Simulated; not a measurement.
# CH7BGeSi: energies of removing a hydrogen

The task is energies of removing a hydrogen, for CH7BGeSi. SMILES: B[CH]1[SiH2][GeH2]1.

All numbers are computed with the Python package of the program. Level of theory: PBE0/def2-SVPD.

## 1. The system

Bond lengths: B1–C2 1.523 Å, C2–Si3 1.814 Å, C2–Ge4 1.950 Å, Si3–Ge4 2.390 Å, B1–H5 1.225 Å, B1–H6 1.228 Å, C2–H7 1.135 Å, Si3–H8 1.403 Å, Si3–H9 1.531 Å, Ge4–H10 1.475 Å, Ge4–H11 1.602 Å. Angles (14 of 21 angles, heavy atoms first): B1–C2–Si3 111.2°, B1–C2–Ge4 114.5°, Si3–C2–Ge4 78.8°, C2–Si3–Ge4 53.2°, C2–Ge4–Si3 48.1°, B1–C2–H7 119.0°, Si3–C2–H7 115.1°, Ge4–C2–H7 111.7°, C2–B1–H5 122.8°, C2–B1–H6 121.8°, C2–Si3–H8 118.3°, C2–Si3–H9 114.4°, Ge4–Si3–H8 114.4°, Ge4–Si3–H9 109.9°.

The script holds or builds the structure itself.

## 2. The script

ch7bgesi.py reads:

```python
'''Cost of removing each kind of hydrogen from CH7BGeSi, fragments frozen.'''

import dft as az
from ase import Atoms


def total_energy(molecule, charge=0, unpaired=0):
    calc = (
        molecule.calculation()
        .basis(gaussian='def2-SVPD')
        .functional('pbe0')
        .accuracy('medium')
        .scf(lower_state_search='off')
    )
    if charge:
        calc = calc.charge(charge)
    if unpaired:
        calc = calc.spin('collinear', total=unpaired)
    report = calc.run().report
    if report['published_state_doubts']:
        print('  doubts:', report['published_state_doubts'])
    return report['free_energy_ev']

def without(molecule, index):
    rest = az.Crystal.molecule()
    for i, site in enumerate(molecule.cartesian_sites):
        if i != index:
            rest = rest.atom(site.symbol, site.position_ang)
    return rest

atoms = Atoms(['B', 'C', 'Si', 'Ge', 'H', 'H', 'H', 'H', 'H', 'H', 'H'], positions=[
    (-1.2216, 1.1064, -0.1425),
    (0.2073, 0.6557, 0.1323),
    (0.2368, -0.8263, 1.1772),
    (0.8888, -0.6772, -1.1175),
    (-1.738, 1.038, -1.251),
    (-1.8669, 1.7476, 0.6822),
    (0.9922, 1.4365, 0.3815),
    (-0.9678, -1.5123, 1.3935),
    (1.478, -0.9486, 2.065),
    (2.3485, -0.7449, -1.3208),
    (-0.292, -1.3317, -1.9792),
])
mol = az.Crystal.molecule_from_ase(atoms)

whole = total_energy(mol, 0)
hydrogen = total_energy(az.Crystal.molecule().atom('H', (0, 0, 0)), 0, 1)
print(f'E(molecule) = {whole:.5f} eV, E(H) = {hydrogen:.5f} eV')
for index in [5, 6, 8]:
    radical = total_energy(without(mol, index), 0, 1)
    print(f'H{index}: homolysis {96.485332 * (radical + hydrogen - whole):.1f} kJ/mol')
```

## 3. What the engine is handed

The package turns the script's settings into the engine's input (first run):

```yaml
crystal:
  periodic: [false, false, false]
  atoms:
    - { symbol: B, position_ang: [-1.2216, 1.1064, -0.1425] }
    - { symbol: C, position_ang: [0.2073, 0.6557, 0.1323] }
    - { symbol: Si, position_ang: [0.2368, -0.8263, 1.1772] }
    - { symbol: Ge, position_ang: [0.8888, -0.6772, -1.1175] }
    - { symbol: H, position_ang: [-1.738, 1.038, -1.251] }
    - { symbol: H, position_ang: [-1.8669, 1.7476, 0.6822] }
    - { symbol: H, position_ang: [0.9922, 1.4365, 0.3815] }
    - { symbol: H, position_ang: [-0.9678, -1.5123, 1.3935] }
    - { symbol: H, position_ang: [1.478, -0.9486, 2.065] }
    - { symbol: H, position_ang: [2.3485, -0.7449, -1.3208] }
    - { symbol: H, position_ang: [-0.292, -1.3317, -1.9792] }
accuracy: medium
basis:
  gaussian:
    orbitals: def2-SVPD
hamiltonian:
  xc: pbe0
scf:
  lower_state_search: "off"
```

## 4. Launch

Command:

```sh
$ python ch7bgesi.py
```

Output:

```text
E(molecule) = -66197.07323 eV, E(H) = -13.61361 eV
H5: homolysis 429.6 kJ/mol
H6: homolysis 394.2 kJ/mol
H8: homolysis 347.4 kJ/mol
```

Wall time 34 s (1 thread of Arm Neoverse V1, shared host); peak memory 0.49 GiB.

## 5. Inputs of later runs

The engine's inputs for some of the other runs:

Run 2, against run 1:

```diff
@@ -4,11 +4 @@
-    - { symbol: B, position_ang: [-1.2216, 1.1064, -0.1425] }
-    - { symbol: C, position_ang: [0.2073, 0.6557, 0.1323] }
-    - { symbol: Si, position_ang: [0.2368, -0.8263, 1.1772] }
-    - { symbol: Ge, position_ang: [0.8888, -0.6772, -1.1175] }
-    - { symbol: H, position_ang: [-1.738, 1.038, -1.251] }
-    - { symbol: H, position_ang: [-1.8669, 1.7476, 0.6822] }
-    - { symbol: H, position_ang: [0.9922, 1.4365, 0.3815] }
-    - { symbol: H, position_ang: [-0.9678, -1.5123, 1.3935] }
-    - { symbol: H, position_ang: [1.478, -0.9486, 2.065] }
-    - { symbol: H, position_ang: [2.3485, -0.7449, -1.3208] }
-    - { symbol: H, position_ang: [-0.292, -1.3317, -1.9792] }
+    - { symbol: H, position_ang: [0.0, 0.0, 0.0] }
@@ -20,0 +11,3 @@
+magnetization:
+  spin_polarized: true
+  initial_magnetization: 1.0
```

Run 3, against run 1:

```diff
@@ -9 +8,0 @@
-    - { symbol: H, position_ang: [-1.8669, 1.7476, 0.6822] }
@@ -20,0 +20,3 @@
+magnetization:
+  spin_polarized: true
+  initial_magnetization: 1.0
```

Run 5, against run 1:

```diff
@@ -12 +11,0 @@
-    - { symbol: H, position_ang: [1.478, -0.9486, 2.065] }
@@ -20,0 +20,3 @@
+magnetization:
+  spin_polarized: true
+  initial_magnetization: 1.0
```

## 6. What the script built

Run 5 starts from these 10 atoms:

```xyz
10

B    -1.222    1.106   -0.142
C     0.207    0.656    0.132
Si    0.237   -0.826    1.177
Ge    0.889   -0.677   -1.117
H    -1.738    1.038   -1.251
H    -1.867    1.748    0.682
H     0.992    1.437    0.382
H    -0.968   -1.512    1.393
H     2.349   -0.745   -1.321
H    -0.292   -1.332   -1.979
```

## 7. Run by run

One row for each of the 5 runs:

| run | system | unpaired or total moment | energy (eV) | <S²> | SCF cycles | CPU time (s) |
| --- | --- | --- | --- | --- | --- | --- |
| 1 | CH7BGeSi | not set | -66197.0732 | 0.00 | 19 | 4.7 |
| 2 | H | 1 | -13.6136 | 0.75 | 8 | 0.04 |
| 3 | CH6BGeSi | 1 | -66179.0067 | 0.75 | 26 | 9.9 |
| 4 | CH6BGeSi | 1 | -66179.3736 | 0.76 | 25 | 9.5 |
| 5 | CH6BGeSi | 1 | -66179.8592 | 0.76 | 24 | 9.6 |

Totals carry meaning only in balanced differences at one level of theory.

## 8. What came out

| quantity | value |
| --- | --- |
| weakest bond to hydrogen among those tried (homolysis) | H8 (counted from 0), 347.4 kJ/mol |
| runs compared | 5 |

In words: The fragments aren't relaxed and zero-point energy is left out, so these aren't bond dissociation enthalpies. All 5 runs converged (8 to 26 cycles). The settings weren't tested for convergence. The geometry is a force-field or estimated start, not a minimum of this method, and the basis set is short of its limit. All parts are taken at fixed geometry, without zero-point energy.
